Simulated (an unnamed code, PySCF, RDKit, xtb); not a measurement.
**Isomers of TiH4Se2O2, a sample narrowed down**

A sample of isomers of TiH4Se2O2 is drawn. Aim: find which of them has the lowest free energy at 298.15 K, then its properties. The sample is small against all isomers, and the most stable one of this formula need not be in it. One structure proposed beforehand is put among the starts (marked given), to see whether the search confirms or beats it.

Plan: many cheap relaxations first (GFN2-xTB), then density-functional screening, relaxation at PBE0-D4/def2-SVP, vibrations (at GFN2-xTB) and a final energy. The numbers are computed, not measured.

4 further runs of the same task are left out: 4 set aside as unsound or not needed.

## 1. Possible bonding patterns

Isomers were drawn by moving bonds and hydrogen atoms under normal valences; this is a sample, not all of them. O–O, O–halogen and N–halogen bonds and N–N–N chains are not drawn. That gives 1 candidate.

| label | SMILES | spin |
| --- | --- | --- |
| c442 | [OH][Ti]([OH])([SeH])[SeH] | singlet |

Candidates are built by distance geometry, with a force field where one applies, in up to four conformers (letters a to d). 6 more come from a given structure, shaken or with two atoms exchanged.

## 2. First filter: tight binding

All 8 starts are relaxed the same way. One of them, c442a (given structure), in full:

File start.xyz:

```xyz
9
c442a
O      0.688600     1.330800    -1.293100
O      2.218800    -0.329100     0.871700
Se    -0.513600    -2.047900    -0.733900
Se    -0.995200     1.037100     1.970600
Ti     0.467900     0.070400     0.156000
H     -0.285400     1.510300    -1.638200
H      2.673100    -0.963300     0.240200
H     -1.913000    -1.339800    -0.825400
H     -2.252800     0.685200     1.235000
```

Launch:

```console
$ xtb start.xyz --gfn 2 --opt
```

Output, shortened:

```text
* xtb version 6.7.1
[...]
          :  # basis functions                  42          :
[...]
          :  # electrons                        32          :
[...]
          :  Hamiltonian                  GFN2-xTB          :
[...]
          :  net charge                          0          :
          :  unpaired electrons                  0          :
[...]
   *** convergence criteria satisfied after 13 iterations ***
[...]
   *** GEOMETRY OPTIMIZATION CONVERGED AFTER 32 ITERATIONS ***
[...]
   *** convergence criteria satisfied after 3 iterations ***
[...]
         ::                     SUMMARY                     ::
         :::::::::::::::::::::::::::::::::::::::::::::::::::::
         :: total energy             -18.284455835435 Eh    ::
         :: gradient norm              0.000504148168 Eh/a0 ::
         :: HOMO-LUMO gap              2.007687678582 eV    ::
         ::.................................................::
         :: SCC energy               -18.383712321858 Eh    ::
         :: -> isotropic ES            0.090489414747 Eh    ::
         :: -> anisotropic ES         -0.014990873972 Eh    ::
         :: -> anisotropic XC         -0.008522333073 Eh    ::
         :: -> dispersion             -0.006645612561 Eh    ::
         :: repulsion energy           0.099256486423 Eh    ::
         :: add. restraining           0.000000000000 Eh    ::
         :: total charge              -0.000000000000 e     ::
         :::::::::::::::::::::::::::::::::::::::::::::::::::::
[...]
        16        2.0000           -0.3827684             -10.4157 (HOMO)
        17                         -0.3089873              -8.4080 (LUMO)
[...]
     #   Z          covCN         q      C6AA      α(0)
     1   8          1.532    -0.607    25.419     6.801
     2   8          1.533    -0.595    25.140     6.763
     3  34          1.758    -0.369   248.331    27.461
     4  34          1.758    -0.369   248.330    27.461
     5  22          3.120     0.933   103.989    24.901
     6   1          0.807     0.311     0.690     1.304
     7   1          0.807     0.313     0.683     1.298
     8   1          0.925     0.191     1.146     1.674
     9   1          0.925     0.191     1.143     1.672
[...]
     #   Z sym  total        # sym  WBO       # sym  WBO       # sym  WBO
 ---------------------------------------------------------------------------
     1   8      2.066 --     5      1.109     6      0.846
     2   8      2.087 --     5      1.124     7      0.844
     3  34      2.157 --     5      1.114     8      0.920
     4  34      2.157 --     5      1.114     9      0.919
     5  22      4.641 --     2      1.124     4      1.114     3      1.114
                             1      1.109
     6   1      0.904 --     1      0.846
     7   1      0.902 --     2      0.844
     8   1      0.964 --     3      0.920
     9   1      0.963 --     4      0.919
 ---------------------------------------------------------------------------
[...]
molecular dipole:
                 x           y           z       tot (Debye)
 q only:       -0.153       0.767      -0.843
   full:        1.532       1.650      -1.688       7.154
molecular quadrupole (traceless):
[...]
          | TOTAL ENERGY              -18.284455835435 Eh   |
          | GRADIENT NORM               0.000504148168 Eh/α |
          | HOMO-LUMO GAP               2.007687678582 eV   |
           -------------------------------------------------
[...]
```

## 3. Distinct minima at GFN2-xTB

8 of the 8 relaxations converged; the search merged 5 into others by its test of bonds and energy. 3 distinct structures remain:

```csv
label,start,SMILES after,spin,energy (kcal/mol)
c625,altered,[OH][Ti]([OH])([SeH])[SeH] ‡,singlet,0.0
c162,altered,[OH][TiH]1([SeH])[O][SeH]1 ‡,singlet,13.1
c992,altered,[OH][Ti]([OH])([SeH])[SeH] ‡,triplet,57.6
```

‡ marks the bonded skeleton alone, with all bonds drawn single: no Lewis structure was assigned that passes a check against the bond lengths.

GFN2-xTB has no spin polarisation, so it can't rank spin states and is rough for open shells.

## 4. Screening with a density functional

A choice of the minima (the low ones first, few conformers of a pattern, up to a cap) and the lowest that fell apart get a single point at r2SCAN-D4/def2-SVP on the tight-binding geometry, and one at HF/STO-3G for comparison. Some singlets are also tried as triplets at the same geometry (label ending in t). The first, c625:

File input.yaml:

```yaml
crystal:
  periodic: [false, false, false]
  atoms:
    - {symbol: O, position_ang: [-0.994294, 0.606006, 1.082327]}
    - {symbol: O, position_ang: [1.951215, -0.565889, 0.658667]}
    - {symbol: Se, position_ang: [-0.541207, -1.993682, -0.709024]}
    - {symbol: Se, position_ang: [0.724714, 1.461037, -1.467197]}
    - {symbol: Ti, position_ang: [0.381438, -0.051945, 0.375222]}
    - {symbol: H, position_ang: [-0.630089, 1.953544, -1.584961]}
    - {symbol: H, position_ang: [2.850924, -0.862283, 0.808186]}
    - {symbol: H, position_ang: [-1.925217, -1.577775, -0.749461]}
    - {symbol: H, position_ang: [-1.729083, 0.984689, 1.569140]}
basis:
  gaussian:
    orbitals: def2-SVP
hamiltonian:
  xc: {name: r2SCAN}
  dispersion: d4
scf:
  lower_state_search: off
output:
  orbitals: {seedname: orbitals}
```

Launch:

```console
$ dft run input.yaml --threads 2 --pin off --max-ram 6090MiB --events-out events.jsonl --progress --plain --runs-dir runs
```

Output:

```text
Warning: RAYON_NUM_THREADS=2 ignored (pool sized by the plan → 2); use --threads N
Functional definition: r2SCAN
  name "r2SCAN"
  parameter k0 = 0.174
  parameter k1 = 0.065
  parameter a1 = 4.9479
  exchange = r2scan_x(k0 = k0, k1 = k1, a1 = a1)
  correlation = r2scan_c
these checks for a lower state are left out or cut short: stability, starts, cluster_reference, orbital_swaps, neighbouring_geometries, increment
1590 factors; their error is unknown
mean field evaluation 1: about -157944.0137 eV, gradient 7.5e1 eV
mean field evaluation 2: about -157845.0786 eV, gradient 2.5e2 eV
mean field evaluation 4: about -157927.4452 eV, gradient 1.1e2 eV
mean field evaluation 8: about -157953.7078 eV, gradient 2.7e-3 eV
mean field -157953.70780123 eV, -5804.6916968266 hartree, gradient 2.8e-6 eV, S^2 0.000000; 0 other end points of the search recorded, 0 dependent functions left out
reference -157953.70782310 eV, -5804.6916976304 hartree; 55, 55 occupied and 88, 88 virtual orbitals, 1590 factors
Total energy: -157953.77627065 eV, -5804.6942130313 hartree
Checks for a lower state left out: stability, starts, cluster_reference, orbital_swaps, neighbouring_geometries, increment
```

It took 6.3 s on 2 threads of Arm Neoverse V2, shared host; peak memory 0.22 GiB.

Relative energies in kcal/mol, each column from its lowest structure that stays in one piece:

```csv
label,SMILES,spin,GFN2-xTB,HF/STO-3G,r2SCAN-D4/def2-SVP
c625,[OH][Ti]([OH])([SeH])[SeH] ‡,singlet,0.0,0.0,0.0
c992,[OH][Ti]([OH])([SeH])[SeH] ‡,triplet,57.6,98.2,39.6
c162,[OH][TiH]1([SeH])[O][SeH]1 ‡,singlet,13.1,59.0,55.9
c162t,[OH][TiH]1([SeH])[O][SeH]1 ‡,triplet,–,–,123.9
```

‡ marks the bonded skeleton alone, with all bonds drawn single: no Lewis structure was assigned that passes a check against the bond lengths.

## 5. A second relaxation of flagged starts

The search flagged some starts as rearranged, broken or without a Lewis structure after GFN2-xTB; these are relaxed at r2SCAN-D4/def2-SVP instead (label ending in r). For c442ar the bonds had in fact survived in a start of the same pattern, so nothing was lost. The first, c442ar:

File input.yaml:

```yaml
crystal:
  periodic: [false, false, false]
  atoms:
    - symbol: O
      position_ang: [0.688600, 1.330800, -1.293100]
    - symbol: O
      position_ang: [2.218800, -0.329100, 0.871700]
    - symbol: Se
      position_ang: [-0.513600, -2.047900, -0.733900]
    - symbol: Se
      position_ang: [-0.995200, 1.037100, 1.970600]
    - symbol: Ti
      position_ang: [0.467900, 0.070400, 0.156000]
    - symbol: H
      position_ang: [-0.285400, 1.510300, -1.638200]
    - symbol: H
      position_ang: [2.673100, -0.963300, 0.240200]
    - symbol: H
      position_ang: [-1.913000, -1.339800, -0.825400]
    - symbol: H
      position_ang: [-2.252800, 0.685200, 1.235000]
basis:
  gaussian: {orbitals: def2-SVP}
hamiltonian: {xc: {name: r2SCAN}, dispersion: d4}
scf: {lower_state_search: "off"}
relax: {f_tol: 0.01}
output: {orbitals: {seedname: orbitals}}
```

Launch:

```console
$ dft run input.yaml --threads 2 --pin off --max-ram 6090MiB --events-out events.jsonl --progress --plain --runs-dir runs
```

Output, shortened:

```text
Warning: RAYON_NUM_THREADS=2 ignored (pool sized by the plan → 2); use --threads N
[...]
[... 2 set-up lines as earlier in the session ...]
[...]
1590 factors; their error is unknown
[...]
mean field -157953.16352188 eV, -5804.6716949295 hartree, gradient 4.2e-6 eV, S^2 0.000000; 0 other end points of the search recorded, 0 dependent functions left out
[...]
reference -157953.16355743 eV, -5804.6716962359 hartree; 55, 55 occupied and 88, 88 virtual orbitals, 1590 factors
relax step   1: F+E_penalty+E_count = -157953.22770600 eV  Δ(F+E_penalty+E_count) = +0.000e0 eV  max|allowed force component| = 3.271e0 eV/Å  Δτ_max = 0.0000 Å  (23 SCF iters, accepted)
[...]
relax step   5: F+E_penalty+E_count = -157954.27178095 eV  Δ(F+E_penalty+E_count) = -8.559e-2 eV  max|allowed force component| = 5.811e-1 eV/Å  Δτ_max = 0.2000 Å  (30 SCF iters, accepted)
[...]
Atom 0 at     0.223127     0.899467    -1.285292 Å, force    -0.006033     0.008134    -0.006380 eV/Å
Atom 1 at     1.948709    -0.511349     0.672777 Å, force    -0.004408    -0.000198    -0.000816 eV/Å
Atom 2 at    -0.899517    -2.208746    -0.375883 Å, force    -0.003141     0.005758    -0.007608 eV/Å
Atom 3 at    -0.709314     1.000740     2.028471 Å, force     0.001808     0.001232     0.004698 eV/Å
Atom 4 at     0.309692    -0.147105     0.134688 Å, force     0.005910    -0.003478     0.000575 eV/Å
Atom 5 at    -0.019126     1.802238    -1.524433 Å, force     0.003388    -0.006241     0.002141 eV/Å
Atom 6 at     2.857217    -0.314181     0.412552 Å, force     0.000587     0.000045     0.001640 eV/Å
Atom 7 at    -1.592822    -1.485367    -1.457148 Å, force     0.003942    -0.005316     0.007522 eV/Å
Atom 8 at    -2.029566     0.918003     1.377170 Å, force    -0.002052     0.000062    -0.001774 eV/Å
Dipole moment:     0.299065     0.518506    -0.464630 e Å
Checks for a lower state left out: stability, starts, cluster_reference, orbital_swaps, neighbouring_geometries, increment
```

Wall time 1.9 min (2 threads of Arm Neoverse V2, shared host); peak memory 0.23 GiB.

Energies at r2SCAN-D4/def2-SVP after that relaxation, from the lowest structure of the screen (which was not relaxed at this level):

```
 label                        SMILES     spin  energy (kcal/mol)
c442ar  [OH][Ti]([OH])([SeH])[SeH] ‡  singlet              -14.7
```

‡ marks the bonded skeleton alone, with all bonds drawn single: no Lewis structure was assigned that passes a check against the bond lengths.

## 6. Refinement at PBE0-D4/def2-SVP

3 candidates are relaxed at PBE0-D4/def2-SVP (chosen among the lowest in one piece, with other spins of them). The first, c442ar:

File input.yaml:

```yaml
crystal:
  periodic: [false, false, false]
  atoms:
    - symbol: O
      position_ang: [0.223127, 0.899467, -1.285292]
    - symbol: O
      position_ang: [1.948709, -0.511349, 0.672777]
    - symbol: Se
      position_ang: [-0.899517, -2.208746, -0.375883]
    - symbol: Se
      position_ang: [-0.709314, 1.000740, 2.028471]
    - symbol: Ti
      position_ang: [0.309692, -0.147105, 0.134688]
    - symbol: H
      position_ang: [-0.019126, 1.802238, -1.524433]
    - symbol: H
      position_ang: [2.857217, -0.314181, 0.412552]
    - symbol: H
      position_ang: [-1.592822, -1.485367, -1.457148]
    - symbol: H
      position_ang: [-2.029566, 0.918003, 1.377170]
basis:
  gaussian:
    orbitals: def2-SVP
hamiltonian:
  xc: {name: PBE0}
  dispersion: d4
scf:
  lower_state_search: off
relax:
  f_tol: 0.006
```

Launch:

```console
$ dft run input.yaml --threads 2 --pin off --max-ram 6090MiB --events-out events.jsonl --progress --plain --runs-dir runs
```

Output, shortened:

```text
Warning: RAYON_NUM_THREADS=2 ignored (pool sized by the plan → 2); use --threads N
[...]
Functional definition: PBE0
  name "PBE0"
[...]
1553 factors; integrals over basis functions are off by at most 2.7e-4 eV
[...]
mean field -157931.41273474 eV, -5803.8723682452 hartree, gradient 4.5e-6 eV, S^2 0.000000; 0 other end points of the search recorded, 0 dependent functions left out
[...]
reference -157931.41279630 eV, -5803.8723705076 hartree; 55, 55 occupied and 88, 88 virtual orbitals, 1553 factors
relax step   1: F+E_penalty+E_count = -157931.65564398 eV  Δ(F+E_penalty+E_count) = +0.000e0 eV  max|allowed force component| = 2.880e-1 eV/Å  Δτ_max = 0.0000 Å  (18 SCF iters, accepted)
[...]
relax step   3: F+E_penalty+E_count = -157931.66278173 eV  Δ(F+E_penalty+E_count) = -9.593e-4 eV  max|allowed force component| = 3.132e-2 eV/Å  Δτ_max = 0.0099 Å  (26 SCF iters, accepted)
[...]
Atom 0 at     0.193617     0.903149    -1.270524 Å, force    -0.002654     0.004630    -0.001653 eV/Å
Atom 1 at     1.934087    -0.500866     0.654961 Å, force     0.001592    -0.000468     0.001329 eV/Å
Atom 2 at    -0.900239    -2.201299    -0.366907 Å, force     0.000384    -0.001337    -0.001293 eV/Å
Atom 3 at    -0.695013     0.971627     2.039898 Å, force     0.001803     0.001967     0.002618 eV/Å
Atom 4 at     0.305107    -0.144306     0.128995 Å, force     0.002005    -0.001989    -0.000549 eV/Å
Atom 5 at    -0.016499     1.800873    -1.542177 Å, force     0.001699    -0.002703     0.000661 eV/Å
Atom 6 at     2.852909    -0.319220     0.436428 Å, force    -0.001461    -0.000015    -0.000363 eV/Å
Atom 7 at    -1.573471    -1.502572    -1.475765 Å, force    -0.000662    -0.000020     0.000714 eV/Å
Atom 8 at    -2.012098     0.946314     1.377991 Å, force    -0.002706    -0.000065    -0.001463 eV/Å
Dipole moment:     0.319750     0.522998    -0.467196 e Å
Checks for a lower state left out: stability, starts, cluster_reference, orbital_swaps, neighbouring_geometries, increment
```

Run time: 63 s. Hardware: 2 threads of Arm Neoverse V2, shared host; peak memory 0.45 GiB.

Energy change by step (eV): 0.0000, -0.0062, -0.0071, -0.0073, -0.0074, -0.0076, -0.0077, -0.0078, -0.0079, -0.0080.

After the run. Bond lengths: O1–Ti5 1.752 Å, O2–Ti5 1.749 Å, Se3–Ti5 2.435 Å, Se4–Ti5 2.428 Å, O1–H6 0.961 Å, O2–H7 0.962 Å, Se3–H8 1.473 Å, Se4–H9 1.474 Å. Angles: O1–Ti5–O2 114.9°, O1–Ti5–Se3 108.1°, O1–Ti5–Se4 109.1°, O2–Ti5–Se3 110.5°, O2–Ti5–Se4 103.9°, Se3–Ti5–Se4 110.2°, Ti5–O1–H6 143.0°, Ti5–O2–H7 141.6°, Ti5–Se3–H8 88.8°, Ti5–Se4–H9 90.4°.

## 7. After refinement

In the column r2SCAN-D4/def2-SVP, labels ending in r are relaxed at that level and the others are single points on GFN2-xTB geometries, so part of their difference is relaxation.

| label | spin | r2SCAN-D4/def2-SVP (kcal/mol) | PBE0-D4/def2-SVP, relaxed (kcal/mol) | time |
| --- | --- | --- | --- | --- |
| c442ar | singlet | -14.7 | 0.0 | 63 s |
| c625 | singlet | 0.0 | 0.2 | 65 s |
| c992 | triplet | 39.6 | 32.0 | 5.8 min |

c442ar: Bond lengths: O1–Ti5 1.752 Å, O2–Ti5 1.749 Å, Se3–Ti5 2.435 Å, Se4–Ti5 2.428 Å, O1–H6 0.961 Å, O2–H7 0.962 Å, Se3–H8 1.473 Å, Se4–H9 1.474 Å. Angles: O1–Ti5–O2 114.9°, O1–Ti5–Se3 108.1°, O1–Ti5–Se4 109.1°, O2–Ti5–Se3 110.5°, O2–Ti5–Se4 103.9°, Se3–Ti5–Se4 110.2°, Ti5–O1–H6 143.0°, Ti5–O2–H7 141.6°, Ti5–Se3–H8 88.8°, Ti5–Se4–H9 90.4°.

c625: Bond lengths: O1–Ti5 1.748 Å, O2–Ti5 1.732 Å, Se3–Ti5 2.436 Å, Se4–Ti5 2.436 Å, Se4–H6 1.474 Å, O2–H7 0.960 Å, Se3–H8 1.473 Å, O1–H9 0.960 Å. Angles: O1–Ti5–O2 118.8°, O1–Ti5–Se3 107.9°, O1–Ti5–Se4 107.8°, O2–Ti5–Se3 106.0°, O2–Ti5–Se4 104.8°, Se3–Ti5–Se4 111.6°, Ti5–O1–H9 151.7°, Ti5–O2–H7 165.4°, Ti5–Se3–H8 89.5°, Ti5–Se4–H6 90.1°.

c992: Bond lengths: O1–Ti5 1.783 Å, O2–Ti5 1.773 Å, Se3–Ti5 2.634 Å, Se4–Ti5 2.634 Å, O1–H6 0.958 Å, O2–H7 0.958 Å, Se3–H8 1.473 Å, Se4–H9 1.473 Å. Angles: O1–Ti5–O2 128.5°, O1–Ti5–Se3 112.3°, O1–Ti5–Se4 112.3°, O2–Ti5–Se3 109.2°, O2–Ti5–Se4 109.2°, Se3–Ti5–Se4 70.5°, Ti5–O1–H6 156.0°, Ti5–O2–H7 168.1°, Ti5–Se3–H8 91.0°, Ti5–Se4–H9 91.0°.

## 8. Vibrations and thermal terms

The lowest few go on as finalists. In this search the thermal terms come from GFN2-xTB at its own nearest minimum. The first, c442ar:

File start.xyz:

```xyz
9
c442ar
O      0.193617     0.903149    -1.270524
O      1.934087    -0.500866     0.654961
Se    -0.900239    -2.201299    -0.366907
Se    -0.695013     0.971627     2.039898
Ti     0.305107    -0.144306     0.128995
H     -0.016499     1.800873    -1.542177
H      2.852909    -0.319220     0.436428
H     -1.573471    -1.502572    -1.475765
H     -2.012098     0.946314     1.377991
```

Launch:

```console
$ xtb start.xyz --gfn 2 --ohess tight
```

Output, shortened:

```text
* xtb version 6.7.1
[...]
          :  # basis functions                  42          :
[...]
          :  # electrons                        32          :
[...]
          :  Hamiltonian                  GFN2-xTB          :
[...]
          :  net charge                          0          :
          :  unpaired electrons                  0          :
[...]
   *** convergence criteria satisfied after 12 iterations ***
[...]
   *** GEOMETRY OPTIMIZATION CONVERGED AFTER 33 ITERATIONS ***
[...]
   *** convergence criteria satisfied after 3 iterations ***
[...]
         ::                     SUMMARY                     ::
         :::::::::::::::::::::::::::::::::::::::::::::::::::::
         :: total energy             -18.284457613139 Eh    ::
         :: gradient norm              0.000147315059 Eh/a0 ::
         :: HOMO-LUMO gap              2.008841310078 eV    ::
         ::.................................................::
         :: SCC energy               -18.383692258185 Eh    ::
         :: -> isotropic ES            0.090462580097 Eh    ::
         :: -> anisotropic ES         -0.014971647280 Eh    ::
         :: -> anisotropic XC         -0.008505268027 Eh    ::
         :: -> dispersion             -0.006645451828 Eh    ::
         :: repulsion energy           0.099234645046 Eh    ::
         :: add. restraining           0.000000000000 Eh    ::
         :: total charge              -0.000000000000 e     ::
         :::::::::::::::::::::::::::::::::::::::::::::::::::::
[...]
        16        2.0000           -0.3827611             -10.4155 (HOMO)
        17                         -0.3089376              -8.4066 (LUMO)
[...]
molecular dipole:
                 x           y           z       tot (Debye)
 q only:       -0.171       0.755      -0.850
   full:        1.496       1.654      -1.717       7.153
molecular quadrupole (traceless):
[...]
          | TOTAL ENERGY              -18.284457613140 Eh   |
          | TOTAL ENTHALPY            -18.235294450149 Eh   |
          | TOTAL FREE ENERGY         -18.284877769985 Eh   |
          | GRADIENT NORM               0.000147277980 Eh/α |
[...]
```

## 9. Zero-point energy and free-energy terms

As xtb prints them, at 298.15 K, with its own treatment of low modes:

| label | SMILES | spin | lowest mode (cm⁻¹) | zero-point (kcal/mol) | G − E (kcal/mol) |
| --- | --- | --- | --- | --- | --- |
| c442ar | [OH][Ti]([OH])([SeH])[SeH] ‡ | singlet | 62 | 23.5 | -0.3 |
| c625 | [OH][Ti]([OH])([SeH])[SeH] ‡ | singlet | 60 | 23.5 | -0.3 |
| c992 | [OH][Ti]([OH])([SeH])[SeH] ‡ | triplet | 59 | 22.9 | -1.2 |

‡ marks the bonded skeleton alone, with all bonds drawn single: no Lewis structure was assigned that passes a check against the bond lengths.

(Part 1 of 2 ends here.)
